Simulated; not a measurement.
# CsPdCl3: one candidate structure, part 2 of 3

Aim: relax CsPdCl3 from this start, ilmenite type (R-3, No. 148), and see where it ends.

DFT PBE, scalar-relativistic, plane waves, PAW. The steps go on from the part before.

## Step 3: Coarse relaxation

The input, input.yaml:

```yaml
crystal:
  lattice:
    - [3.7083489834, 2.1410162838, 6.8466527847]
    - [-3.7083489834, 2.1410162838, 6.8466527847]
    - [0.0, -4.2820325675, 6.8466527847]
  atoms:
    - { symbol: Cs, position: [0.85355, 0.85355, 0.85355] }
    - { symbol: Cs, position: [0.14645, 0.14645, 0.14645] }
    - { symbol: Pd, position: [0.64458, 0.64458, 0.64458], spin: 1.18 }
    - { symbol: Pd, position: [0.35542, 0.35542, 0.35542], spin: 1.18 }
    - { symbol: Cl, position: [0.7786, 0.04915, 0.4377], spin: 0.27 }
    - { symbol: Cl, position: [0.04915, 0.4377, 0.7786], spin: 0.27 }
    - { symbol: Cl, position: [0.4377, 0.7786, 0.04915], spin: 0.27 }
    - { symbol: Cl, position: [0.2214, 0.95085, 0.5623], spin: 0.27 }
    - { symbol: Cl, position: [0.95085, 0.5623, 0.2214], spin: 0.27 }
    - { symbol: Cl, position: [0.5623, 0.2214, 0.95085], spin: 0.27 }
basis:
  ecutwfc: 420
kpoints:
  mp_grid: { grid: [3, 3, 3] }
hamiltonian:
  xc: pbe
scf:
  occupations: { method: gaussian, width: 0.1 }
  lower_state_search: "off"
output:
  forces: true
  stress: true
  eigenvalues: true
  populations: true
magnetization:
  spin_polarized: true
relax:
  adjacent_minimum: "off"
  f_tol: 0.04
  max_steps: 70
  cell: { stress_tol: 0.4 }
```

Command:

```sh
dft run input.yaml --threads 1 --pin off --max-ram 2560MiB --backend cpu --events-out ev --progress --plain --runs-dir out
```

The log of the run:

```text
Warning: RAYON_NUM_THREADS=1 ignored (pool sized by the plan → 1); use --threads N
Engine: dft, aarch64-unknown-linux-gnu
Pseudopotentials: kind: paw
Pseudopotential: Cs, paw, valence charge 9, recommended cutoff 420 eV (normal), Cs.paw
Pseudopotential: Pd, paw, valence charge 18, recommended cutoff 420 eV (normal), Pd.paw
Pseudopotential: Cl, paw, valence charge 7, recommended cutoff 420 eV (normal), Cl.paw
Functional definition: PBE
  parameter kappa = 0.804
  parameter beta = 0.06672455060314922
  exchange = pbe_x(kappa = kappa, mu = beta*pi^2/3)
  correlation = pbe_c(beta = beta)
Crystal: 10 atoms, lattice volume = 326.160 Å³
Basis set: ecut = 420 eV, 6431 PW (Γ), exchange–correlation on 108×108×108 points (8 copies of the dense FFT grid, shifted against one another)
Bands: 60, of which v1, the nominal top of the filled ones, is band 48 counted from 1 (47 counted from 0)
Symmetry: 6 space group operations
Space group: R-3 (ITA 148), of the structure as read, at distance tolerance 6.9e-5 Å
Magnetic group: BNS 148.17 (UNI 1247), of the structure as read, at distance tolerance 6.9e-5 Å
k-points: 6 of 27
Non-local potential: Cs, projectors of the file, l = 0: 3, l = 1: 2, l = 2: 2, l = 3: 2
Non-local potential: Pd, projectors of the file, l = 0: 2, l = 1: 2, l = 2: 2, l = 3: 1
Non-local potential: Cl, projectors of the file, l = 0: 2, l = 1: 2, l = 2: 2
PAW form: soft (Blöchl's): semilocal exchange-correlation on the pseudo side does not see the compensation charge
PAW one-centre angular grid: Cs, 194 points (default); XC on 64 Gauss nodes
PAW one-centre angular grid: Pd, 590 points (default); XC on 64 Gauss nodes
PAW one-centre angular grid: Cl, 110 points (default); XC on 64 Gauss nodes
Initial density: superposition of atomic densities (chi_scale 0.1, normalization cell, long waves kept (reshape's long-wave potential 0.03 eV rms))
Starting moments: Σ|m| = 3.98 μB on 8 of 10 sites
Initial wavefunctions: pseudopotential atomic-orbital guess
Functional: x = pbe(κ = 0.804, μ = 0.2195149727645171), c = pbe(β = 0.06672455060314922)
SCF iter   1: F=—  HF=-31779.653104 eV  |F-HF|=—  |Δ(HF+E_count)|=         —  Δρ=5.22e-2 (↑2.54e-2 ↓5.22e-2)  dr2=5.84e1  dr2_m=9.93e-1  M=4.000 μB ∫|m|=4.098 μB  β_m=0.30  ethr=3.10e-3  ⟨swp⟩=9.0  Hψ=3327  notcnv=0
preconditioner: auto → Kerker (q_TF=auto, 2.225 Å⁻¹)  [metal: Δε(μ)=0.016 eV  Ē_g=9.412 eV  σ=0.100 eV  W_gap=0.09  n_scr=58 (ndim 8)  ℏωp=17.9 eV  f_vac=0.108  D(μ)=25.18/eV (n_scr^D=296)]
spin=Collinear: Kerker preconditioning applied to the charge; magnetization (m = ρ↑ − ρ↓) channel mixes plain (no charge-response kernel on spin).
SCF iter   2: F=—  HF=-31772.962679 eV  |F-HF|=—  |Δ(HF+E_count)|=    6.69e0  Δρ=4.09e-2 (↑1.61e-2 ↓4.09e-2)  dr2=3.27e1  dr2_m=8.84e-1  M=4.000 μB ∫|m|=4.055 μB  β_m=0.30  ethr=3.10e-3  ⟨swp⟩=3.2  Hψ=1590  notcnv=0  defer=28
preconditioner: auto → Resta (q_TF=auto, 2.225 Å⁻¹)  ε∞=4.6  [insulator: Δε(μ)=0.186 eV  Ē_g=9.419 eV  σ=0.100 eV  W_gap=0.80  n_scr=58 (ndim 8)  ℏωp=17.9 eV  f_vac=0.113  D(μ)=6.96/eV (n_scr^D=46)  ε∞_Penn≈4.6]
spin=Collinear: Resta preconditioning applied to the charge; magnetization (m = ρ↑ − ρ↓) channel mixes plain (no charge-response kernel on spin).
SCF iter   3: F=—  HF=-31767.751207 eV  |F-HF|=—  |Δ(HF+E_count)|=    5.21e0  Δρ=5.92e-2 (↑1.64e-2 ↓5.92e-2)  dr2=2.09e1  dr2_m=1.77e0  M=2.687 μB ∫|m|=2.722 μB  β_m=0.30  ethr=3.10e-3  ⟨swp⟩=5.2  Hψ=1745  notcnv=0  defer=18
SCF iter   4: F=—  HF=-31771.353150 eV  |F-HF|=—  |Δ(HF+E_count)|=    3.60e0  Δρ=4.80e-2 (↑1.58e-2 ↓4.80e-2)  dr2=3.05e1  dr2_m=9.71e-1  M=4.000 μB ∫|m|=4.059 μB  β_m=0.30  ethr=3.10e-3  ⟨swp⟩=4.2  Hψ=1799  notcnv=0  defer=24
SCF iter   5: F=—  HF=-31766.026336 eV  |F-HF|=—  |Δ(HF+E_count)|=    5.33e0  Δρ=2.50e-2 (↑1.09e-2 ↓2.50e-2)  dr2=7.80e0  dr2_m=2.68e-1  M=4.000 μB ∫|m|=4.037 μB  β_m=0.30  ethr=3.10e-3  ⟨swp⟩=5.1  Hψ=1728  notcnv=0  defer=16
SCF iter   6: F=—  HF=-31765.086335 eV  |F-HF|=—  |Δ(HF+E_count)|=   9.40e-1  Δρ=1.17e-2 (↑6.11e-3 ↓1.17e-2)  dr2=3.39e-1  dr2_m=1.91e-1  M=3.919 μB ∫|m|=3.943 μB  β_m=0.30  ethr=3.10e-3  ⟨swp⟩=4.6  Hψ=1342  notcnv=0  defer=16
SCF iter   7: F=—  HF=-31765.112952 eV  |F-HF|=—  |Δ(HF+E_count)|=   2.66e-2  Δρ=9.65e-3 (↑3.80e-3 ↓9.65e-3)  dr2=2.70e-1  dr2_m=1.26e-1  M=3.944 μB ∫|m|=3.975 μB  β_m=0.30  ethr=3.53e-4  ⟨swp⟩=2.2  Hψ=1409  notcnv=0  defer=16
SCF iter   8: F=—  HF=-31765.120225 eV  |F-HF|=—  |Δ(HF+E_count)|=   7.27e-3  Δρ=2.92e-3 (↑2.92e-3 ↓2.88e-3)  dr2=6.26e-3  dr2_m=2.37e-2  M=3.991 μB ∫|m|=4.031 μB  β_m=0.30  ethr=2.82e-4  ⟨swp⟩=1.0  Hψ=704  notcnv=0  defer=16
SCF iter   9: F=—  HF=-31765.134838 eV  |F-HF|=—  |Δ(HF+E_count)|=   1.46e-2  Δρ=3.78e-3 (↑2.05e-3 ↓3.78e-3)  dr2=3.86e-2  dr2_m=2.41e-2  M=3.989 μB ∫|m|=4.034 μB  β_m=0.30  ethr=6.52e-6  ⟨swp⟩=2.0  Hψ=1172  notcnv=0  defer=16
Mixer restart at iter 9: flushing history
spin-set hold released at iteration 9 (site moments contracting): the magnetisation degrees of freedom join the quasi-Newton model from the next iteration; the mixer history was flushed
SCF iter  10: F=—  HF=-31765.138524 eV  |F-HF|=—  |Δ(HF+E_count)|=   3.69e-3  Δρ=1.77e-3 (↑1.77e-3 ↓1.23e-3)  dr2=1.62e-2  dr2_m=4.15e-3  M=3.997 μB ∫|m|=4.049 μB  β_m=0.29  ethr=6.52e-6  ⟨swp⟩=2.5  Hψ=1253  notcnv=0  defer=16
SCF iter  11: F=—  HF=-31765.139454 eV  |F-HF|=—  |Δ(HF+E_count)|=   9.30e-4  Δρ=1.97e-3 (↑1.22e-3 ↓1.97e-3)  dr2=9.37e-3  dr2_m=7.27e-3  M=3.995 μB ∫|m|=4.050 μB  β_m=0.20  ethr=6.52e-6  ⟨swp⟩=2.0  Hψ=998  notcnv=0  defer=16
SCF iter  12: F=—  HF=-31765.141538 eV  |F-HF|=—  |Δ(HF+E_count)|=   2.08e-3  Δρ=7.00e-4 (↑7.00e-4 ↓6.24e-4)  dr2=3.99e-4  dr2_m=1.26e-3  M=3.998 μB ∫|m|=4.059 μB  β_m=0.52  ethr=6.52e-6  ⟨swp⟩=1.6  Hψ=862  notcnv=0  defer=16
SCF iter  13: F=—  HF=-31765.142780 eV  |F-HF|=—  |Δ(HF+E_count)|=   1.24e-3  Δρ=1.29e-4 (↑5.12e-5 ↓1.29e-4)  dr2=7.39e-5  dr2_m=1.68e-5  M=3.999 μB ∫|m|=4.069 μB  β_m=0.76  ethr=4.16e-7  ⟨swp⟩=2.0  Hψ=1174  notcnv=0  defer=16
SCF iter  14: F=—  HF=-31765.142849 eV  |F-HF|=—  |Δ(HF+E_count)|=   6.89e-5  Δρ=5.38e-5 (↑1.13e-5 ↓5.38e-5)  dr2=2.15e-5  dr2_m=1.77e-6  M=3.999 μB ∫|m|=4.071 μB  β_m=0.80  ethr=7.70e-8  ⟨swp⟩=2.2  Hψ=986  notcnv=0  defer=16
SCF iter  15: F=—  HF=-31765.142851 eV  |F-HF|=—  |Δ(HF+E_count)|=   2.37e-6  Δρ=8.85e-6 (↑3.72e-6 ↓8.85e-6)  dr2=7.19e-7  dr2_m=5.32e-8  M=3.999 μB ∫|m|=4.071 μB  β_m=0.90  ethr=2.24e-8  ⟨swp⟩=1.8  Hψ=806  notcnv=0  defer=16
SCF iter  16: F=—  HF=-31765.142852 eV  |F-HF|=—  |Δ(HF+E_count)|=   6.21e-7  Δρ=4.85e-6 (↑1.55e-6 ↓4.85e-6)  dr2=1.91e-7  dr2_m=1.66e-8  M=3.999 μB ∫|m|=4.071 μB  β_m=0.95  ethr=7.49e-10  ⟨swp⟩=2.0  Hψ=1125  notcnv=0  defer=16
iter 17 did not close the SCF: its close was put off until two iterations running show no level that it waits for move by more than its bar (scf_convergence_deferred on its scf_iter line)
SCF iter  17: F=-31765.142852 eV  HF=-31765.142852 eV  |F-HF|=7.46e-10  |Δ(HF+E_count)|=   1.90e-8  Δρ=6.82e-7 (↑2.40e-7 ↓6.82e-7)  dr2=3.62e-9  dr2_m=3.43e-10  M=3.999 μB ∫|m|=4.071 μB  β_m=0.97  ethr=1.04e-10  ⟨swp⟩=16.2  Hψ=3269  notcnv=0
iter 18 did not close the SCF: its close was put off until two iterations running show no level that it waits for move by more than its bar (scf_convergence_deferred on its scf_iter line)
SCF iter  18: F=-31765.142852 eV  HF=-31765.142852 eV  |F-HF|=8.73e-11  |Δ(HF+E_count)|=   1.06e-9  Δρ=1.59e-7 (↑6.68e-8 ↓1.59e-7)  dr2=2.05e-10  dr2_m=1.50e-11  M=3.999 μB ∫|m|=4.071 μB  β_m=0.99  ethr=3.77e-12  ⟨swp⟩=1.0  Hψ=1751  notcnv=0
SCF iter  19: F=-31765.142852 eV  HF=-31765.142852 eV  |F-HF|=0.00e0  |Δ(HF+E_count)|=  1.67e-10  Δρ=4.18e-8 (↑2.22e-8 ↓4.18e-8)  dr2=1.44e-11  dr2_m=8.55e-13  M=3.999 μB ∫|m|=4.071 μB  ethr=1.00e-12  ⟨swp⟩=1.0  Hψ=1473  notcnv=0
SCF 1 converged in 19 iterations: F = -31765.142852 eV  dr2 = 1.44e-11
relax step   1: F+E_penalty+E_count = -31765.14285164 eV  Δ(F+E_penalty+E_count) = +0.000e0 eV  max|allowed force component| = 2.348e0 eV/Å  Δτ_max = 0.0000 Å  P = +4.079 GPa  Ω = 326.160 Å³  (19 SCF iters, dr2 threshold 1.00e-7 eV, accepted)
[... from here on, the SCF cycles and remarks between the steps are left out ...]
relax step   2: F+E_penalty+E_count = -31768.65196999 eV  Δ(F+E_penalty+E_count) = -3.509e0 eV  max|allowed force component| = 1.787e0 eV/Å  Δτ_max = 0.1950 Å  P = +0.481 GPa  Ω = 334.783 Å³  energy of the carried Pulay correction = -4.751e-4 eV  (7 SCF iters, dr2 threshold 1.00e-6 eV, accepted)
relax step   3: F+E_penalty+E_count = -31771.13042683 eV  Δ(F+E_penalty+E_count) = -2.478e0 eV  max|allowed force component| = 1.273e0 eV/Å  Δτ_max = 0.1949 Å  P = -0.801 GPa  Ω = 328.199 Å³  energy of the carried Pulay correction = -1.135e-4 eV  (7 SCF iters, dr2 threshold 1.00e-6 eV, accepted)
relax step   4: F+E_penalty+E_count = -31772.79037420 eV  Δ(F+E_penalty+E_count) = -1.660e0 eV  max|allowed force component| = 6.425e-1 eV/Å  Δτ_max = 0.1949 Å  P = -0.346 GPa  Ω = 316.796 Å³  energy of the carried Pulay correction = +5.303e-4 eV  (7 SCF iters, dr2 threshold 1.00e-6 eV, accepted)
relax step   5: F+E_penalty+E_count = -31773.27824499 eV  Δ(F+E_penalty+E_count) = -4.879e-1 eV  max|allowed force component| = 4.555e-1 eV/Å  Δτ_max = 0.1950 Å  P = +1.564 GPa  Ω = 308.761 Å³  energy of the carried Pulay correction = +9.979e-4 eV  (9 SCF iters, dr2 threshold 1.00e-6 eV, accepted)
relax step   6: F+E_penalty+E_count = -31773.48747776 eV  Δ(F+E_penalty+E_count) = -2.092e-1 eV  max|allowed force component| = 2.023e-1 eV/Å  Δτ_max = 0.0701 Å  P = +0.878 GPa  Ω = 310.720 Å³  energy of the carried Pulay correction = +8.828e-4 eV  (7 SCF iters, dr2 threshold 1.00e-6 eV, accepted)
relax step   7: F+E_penalty+E_count = -31773.53265991 eV  Δ(F+E_penalty+E_count) = -4.518e-2 eV  max|allowed force component| = 1.044e-1 eV/Å  Δτ_max = 0.0825 Å  P = -0.099 GPa  Ω = 315.742 Å³  energy of the carried Pulay correction = +5.910e-4 eV  (7 SCF iters, dr2 threshold 1.00e-6 eV, accepted)
relax step   8: F+E_penalty+E_count = -31773.55327873 eV  Δ(F+E_penalty+E_count) = -2.062e-2 eV  max|allowed force component| = 8.906e-2 eV/Å  Δτ_max = 0.0582 Å  P = +0.086 GPa  Ω = 315.879 Å³  energy of the carried Pulay correction = +5.831e-4 eV  (7 SCF iters, dr2 threshold 6.81e-7 eV, accepted)
relax step   9: F+E_penalty+E_count = -31773.56556155 eV  Δ(F+E_penalty+E_count) = -1.228e-2 eV  max|allowed force component| = 4.459e-2 eV/Å  Δτ_max = 0.0725 Å  P = +0.096 GPa  Ω = 317.438 Å³  energy of the carried Pulay correction = +4.935e-4 eV  (7 SCF iters, dr2 threshold 4.96e-7 eV, accepted)
relax step  10: F+E_penalty+E_count = -31773.56752372 eV  Δ(F+E_penalty+E_count) = -1.962e-3 eV  max|allowed force component| = 5.727e-3 eV/Å  Δτ_max = 0.0353 Å  P = +0.010 GPa  Ω = 319.135 Å³  energy of the carried Pulay correction = +3.964e-4 eV  (7 SCF iters, dr2 threshold 1.24e-7 eV, accepted)
relax step  11: F+E_penalty+E_count = -31773.56935600 eV  Δ(F+E_penalty+E_count) = -1.832e-3 eV  max|allowed force component| = 5.746e-3 eV/Å  Δτ_max = 0.0000 Å  P = +0.039 GPa  Ω = 319.135 Å³  stress off target by 9.85e-2 GPa  SCF on the basis re-selected at this cell (its energy is not comparable with the rows above)  (5 SCF iters)
basis re-selected at this cell: Δ(F+E_penalty+E_count) = -1.832e-3 eV, ΔP = +0.029 GPa vs the last step (what re-selecting the basis moved, of the pressure what is left beyond the Pulay correction that the steps carried, after the strain that the cell walked since its last selection, with what the two solves' SCF thresholds leave and, on support functions, any second-order correction that the steps lacked; it is no measure of the basis error at this ecutwfc). The dense FFT grid was sized anew with the basis: this SCF ran on 60×60×60 points, the steps before it on 54×54×54, so part of this shift can come from that change (see relax.cell in the input reference). This SCF's stress stands 9.85e-2 GPa from its target on what of the cell is left free (relax.cell.stress_tol is 4.00e-1 GPa) and its largest allowed force component is 5.75e-3 eV/Å (relax.f_tol is 4.00e-2 eV/Å): within both
SCF converged after 5 iterations
Magnetization: 3.9978 μB (49.9989 up, 46.0011 down)
Absolute magnetization: 4.0831 μB (∫|ρ↑−ρ↓|, with the PAW one-centre terms)
Spin contamination: 0.0037 ħ² per cell (⟨S²⟩ above its minimum at these occupations)
Per-site moments (μB) at R_I (Å): [(0.010271538322873504, 1.3617876309516288), (0.010271538322873325, 1.3617876309516288), (1.1802154738929709, 1.0640114391250515), (1.1802154738929702, 1.0640114391250508), (0.21188387605611728, 1.0640114391250515), (0.2118838760561171, 1.064011439125052), (0.21188387605611705, 1.0640114391250517), (0.21188387605611705, 1.0640114391250513), (0.21188387605611692, 1.064011439125052), (0.21188387605611686, 1.0640114391250508)]
Free energy (F): -31773.569356 eV
Harris-Foulkes:  -31773.569356 eV  (|F-HF|=1.90e-9)
Internal energy: -31773.568887 eV  (E = F + TS)
E sigma→0 (E₀):  -31773.569121 eV
Entropy (-TS):   -0.000469 eV (-0.047 meV/atom)
Fermi energy:    4.051540 eV
--- Per-component energies (eV) ---
  E_band       = -1040.698712
  E_kinetic    = 2268.670474
  E_local      = -10883.099833  (includes V_loc(G=0)·N_el)
  E_nonlocal   = 671.313427
  E_hartree    = 4492.575369
  E_xc         = -1323.730694
  E_vxc        = -1401.329586  (∫ρ·V_xc dr)
  E_paw        = -21590.458952  (= ΣΔE_a)
  E_vpaw       = -681.401646  (= ΣTr[D̂ρ^β])
  E_aug_tail   = 0.000940  (compensation charges beyond the density's cutoff)
  E_ewald      = -5408.839618
  E_smearing   = -0.000469  (= −TS)
  E_closure    = -0.000000  (closes the sum)
  Σ components = -31773.569356   (vs F -31773.569356, Δ=0.00e0)
--- Forces (eV/Å), atoms counted from 1 ---
  atom   1  Cs     0.00000000    -0.00000000    -0.00506447
  atom   2  Cs    -0.00000000     0.00000000     0.00506447
  atom   3  Pd     0.00000000    -0.00000000    -0.00436968
  atom   4  Pd     0.00000000     0.00000000     0.00436968
  atom   5  Cl    -0.00305951    -0.00486799     0.00019472
  atom   6  Cl    -0.00268605     0.00508361     0.00019472
  atom   7  Cl     0.00574556    -0.00021561     0.00019472
  atom   8  Cl     0.00305951     0.00486799    -0.00019472
  atom   9  Cl     0.00268605    -0.00508361    -0.00019472
  atom  10  Cl    -0.00574556     0.00021561    -0.00019472
  max |Σ_I F_I| component: 2.60e-18 eV/Å
--- Stress (GPa, compression-positive) ---
        0.009886      -0.000000       0.000000
        0.000000       0.009886       0.000000
        0.000000       0.000000       0.098512
  P = ⅓ Tr σ = 0.0394 GPa (0.394 kbar)
--- Band table (eV; the first three rows and the last of 12) ---
  k-point 0 ↑: bands = ["-80.6883", "-80.6883", "-46.4243", "-46.4243", "-46.4229", "-46.4229", "-46.4212", "-46.4209", "-17.0020", "-16.8944", "-11.0019", "-10.6451", "-10.6451", "-10.5851", "-10.4731", "-10.4731", "-4.1570", "-4.1570", "-3.7643", "-3.7514", "-3.6544", "-3.6544", "-0.7903", "-0.5724", "-0.5724", "-0.5523", "-0.1587", "-0.1587", "-0.0196", "-0.0196", "0.3576", "0.5216", "0.5216", "1.3173", "1.5204", "1.5204", "1.6859", "1.6859", "1.7117", "1.8319", "1.9213", "2.4019", "2.4019", "2.4771", "2.5753", "2.5753", "3.3160", "3.3160", "3.7343", "3.7343", "7.2166", "9.0771", "9.3059", "9.3059", "9.5921", "9.6435", "9.6435", "10.1226", "10.5292", "10.8337"]
[... 3 lines left out ...]
--- Relaxed structure (10 steps of the walk, 10 accepted, 1 SCFs on fresh bases) ---
  F+E_penalty+E_count = -31773.56935600 eV   max|allowed force component| = 5.746e-3 eV/Å   (the final SCF, on the basis selected at the relaxed cell)
  cell:  # Å, volume = 319.1349 Å³
    - [3.4849612047701397, 2.0120432897079072, 7.585561679146533]
    - [-3.4849612047701397, 2.0120432897079072, 7.585561679146533]
    - [-1.7920681101279946e-18, -4.024086579360419, 7.585561679161226]
  atoms:
    - { symbol: Cs, position: [0.8546288007448816, 0.8546288007448816, 0.8546288007448813] }
    - { symbol: Cs, position: [0.1453711992551188, 0.1453711992551188, 0.14537119925511877] }
    - { symbol: Pd, position: [0.6661340448550261, 0.6661340448550261, 0.6661340448550259] }
    - { symbol: Pd, position: [0.33386595514497414, 0.33386595514497414, 0.33386595514497397] }
    - { symbol: Cl, position: [0.6749076275311588, 0.060373332160682414, 0.4518297101010584] }
    - { symbol: Cl, position: [0.060373332160682525, 0.45182971010105855, 0.6749076275311587] }
    - { symbol: Cl, position: [0.4518297101010584, 0.6749076275311586, 0.0603733321606823] }
    - { symbol: Cl, position: [0.3250923724688415, 0.9396266678393179, 0.5481702898989417] }
    - { symbol: Cl, position: [0.9396266678393177, 0.5481702898989418, 0.3250923724688413] }
    - { symbol: Cl, position: [0.548170289898942, 0.3250923724688417, 0.9396266678393177] }
--- Löwdin populations: 10 sites ---
  site symbol       q [e]    m [muB]
     0     Cs      8.2001     0.0078
     1     Cs      8.2001     0.0078
     2     Pd     16.7831     1.1286
     3     Pd     16.7831     1.1286
     4     Cl      7.5746     0.2805
     5     Cl      7.5746     0.2805
     6     Cl      7.5746     0.2805
     7     Cl      7.5746     0.2805
     8     Cl      7.5746     0.2805
     9     Cl      7.5746     0.2805
  spilling = 0.006104 (of n_electrons = 96.000000)
```

It took 3 min on 1 thread of Arm Neoverse V2, shared host; peak memory 0.76 GiB.

Step by step:

| step | energy from step 1 (eV/cell) | largest force component (eV/Å) | pressure (GPa) | volume (Å³) |
| --- | --- | --- | --- | --- |
| 1 | 0.0000 | 2.3484 | 4.08 | 326.16 |
| 2 | -3.5091 | 1.7866 | 0.48 | 334.78 |
| 3 | -5.9876 | 1.2727 | -0.80 | 328.20 |
| 4 | -7.6475 | 0.6425 | -0.35 | 316.80 |
| 5 | -8.1354 | 0.4555 | 1.56 | 308.76 |
| 6 | -8.3446 | 0.2023 | 0.88 | 310.72 |
| 7 | -8.3898 | 0.1044 | -0.10 | 315.74 |
| 8 | -8.4104 | 0.0891 | 0.09 | 315.88 |
| 9 | -8.4227 | 0.0446 | 0.10 | 317.44 |
| 10 | -8.4247 | 0.0057 | 0.01 | 319.13 |
| 11 | -8.4265 | 0.0057 | 0.04 | 319.13 |

Step 1 is the start. Step 11 repeats the geometry before it on a plane-wave basis chosen anew for that cell, so its energy need not be comparable with the rows above.

Lengths and angles in the start's conventional setting:

|  | before | after | change |
| --- | --- | --- | --- |
| a (Å) | 7.417 | 6.970 | -6.0 % |
| b (Å) | 7.417 | 6.970 | -6.0 % |
| c (Å) | 20.540 | 22.757 | +10.8 % |
| volume (Å³/atom) | 32.62 | 31.91 | -2.2 % |
| shortest distance (Å) | 2.730 | 2.579 | -5.5 % |
| space group (0.01 Å) | R-3 | R-3 | same |

The run keeps the 6 symmetry operations of the start, so it could not have lowered the symmetry.

Site by site:

| atom | moment in the atom's sphere (μB) | Löwdin electrons |
| --- | --- | --- |
| Cs1 | 0.01 | 8.20 |
| Cs2 | 0.01 | 8.20 |
| Pd3 | 1.18 | 16.78 |
| Pd4 | 1.18 | 16.78 |
| Cl5 | 0.21 | 7.57 |
| Cl6 | 0.21 | 7.57 |
| Cl7 | 0.21 | 7.57 |
| Cl8 | 0.21 | 7.57 |
| Cl9 | 0.21 | 7.57 |
| Cl10 | 0.21 | 7.57 |

The Löwdin counts miss 0.59 of the 96 electrons, which the atomic orbitals do not span, so they are no charges.

[end of part 2 of 3]
